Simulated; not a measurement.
# CsFe2As2 (I4/mmm): magnetic orders compared

One table from this session's results is given with a row withheld; the runs are named, their logs left out.

Method: DFT PBE, scalar-relativistic, plane waves, PAW.

**The system as given**

It takes space group I4/mmm (No. 139, tetragonal). The conventional cell has a = 3.743 Å, b = 3.743 Å, c = 15.664 Å, α = 90.00°, β = 90.00°, γ = 90.00°. Cs (site symmetry 4/mmm) is surrounded by 8 As at 3.63 Å and 4 Cs at 3.74 Å. Fe (site symmetry -4m2) is surrounded by 4 As at 2.35 Å and 4 Fe at 2.65 Å. Around As (site symmetry 4mm) lie 4 Fe at 2.35 Å.

As a file:

```cif
data_structure
_symmetry_space_group_name_H-M 'P 1'
_symmetry_Int_Tables_number 1
_cell_length_a 8.2669
_cell_length_b 8.2669
_cell_length_c 8.2669
_cell_angle_alpha 153.833
_cell_angle_beta 153.833
_cell_angle_gamma 37.343
_cell_volume 109.71
loop_
_atom_site_label
_atom_site_type_symbol
_atom_site_fract_x
_atom_site_fract_y
_atom_site_fract_z
_atom_site_occupancy
Cs1 Cs 0.00000 0.00000 0.00000 1
Fe1 Fe 0.75000 0.25000 0.50000 1
Fe2 Fe 0.25000 0.75000 0.50000 1
As1 As 0.65888 0.65888 0.00000 1
As2 As 0.34112 0.34112 0.00000 1
```

This cell comes from an earlier session at PBE: 21.943 Å³/atom at 0.00 GPa, on a 6×6×6 mesh.

Set-up of the first run:

input.yaml reads:

```yaml
crystal:
  lattice:
    - [-1.8713978993, 1.8713978993, 7.8318415745]
    - [1.8713978993, -1.8713978993, 7.8318415745]
    - [1.8713978993, 1.8713978993, -7.8318415745]
  atoms:
    - { symbol: Cs, position: [0.0, 0.0, 0.0] }
    - { symbol: Fe, position: [0.75, 0.25, 0.5], spin: 2.5 }
    - { symbol: Fe, position: [0.25, 0.75, 0.5], spin: -2.5 }
    - { symbol: As, position: [0.6588827313, 0.6588827313, 0.0] }
    - { symbol: As, position: [0.3411172687, 0.3411172687, 0.0] }
basis:
  ecutwfc: 300
  ecutrho_ratio: 4
kpoints:
  mp_grid: { grid: [6, 6, 6] }
hamiltonian:
  xc: pbe
scf:
  occupations: { method: gaussian, width: 0.05 }
  lower_state_search: "off"
output:
  forces: true
  stress: true
  eigenvalues: true
  populations: true
magnetization:
  spin_polarized: true
```

Started as:

```bash
> dft run input.yaml --threads 1 --pin off --max-ram 2560MiB --backend cpu --events-out ev --progress --plain --runs-dir out
```

Steps of the session up to this table: Antiferromagnetic, in the cell as typed; Ferromagnetic, larger cell; Antiferromagnetic, propagation vector (1, 1, 1); Antiferromagnetic, propagation vector (1/2, 1/2, 0); No spin polarisation.

One table of the session follows, with a row left open; its other results are not shown here.

```
                                              order  above the lowest (meV/atom)  largest moment (μB)
                                      ferromagnetic                          0.0                 1.09
            antiferromagnetic, in the cell as typed                          9.5                 1.86
    antiferromagnetic, propagation vector (1, 1, 1)                          2.5                 1.25
antiferromagnetic, propagation vector (1/2, 1/2, 0)                            ?                    ?
                               no spin polarisation                         26.8                 0.00
```

Estimate the missing values for antiferromagnetic, propagation vector (1/2, 1/2, 0).

As computed: above the lowest (meV/atom): 2.3; largest moment (μB): 1.37. In the column «above the lowest (meV/atom)» it lies between ferromagnetic (0.0) and antiferromagnetic, propagation vector (1, 1, 1) (2.5).

The first row is the run of the earlier session that started with parallel moments (-4868.8839 eV/atom). A larger cell is measured against the parallel state in that same cell where that was run, so that mesh errors cancel.

To keep in mind: These runs use low settings on purpose, so the order of the states isn't a property of the material. Only these orders were tried, at zero temperature; the one found in experiment may not be among them. Warnings in the runs' records: cutoff below recommended.

Run times: 7 of the runs behind this (inputs of 5 to 10 atoms) took 3 s to 2.5 min of wall time each (median 21 s), on one thread of Intel Xeon 6975P-C (Granite Rapids). The hosts were shared with other jobs. The program was a development build.
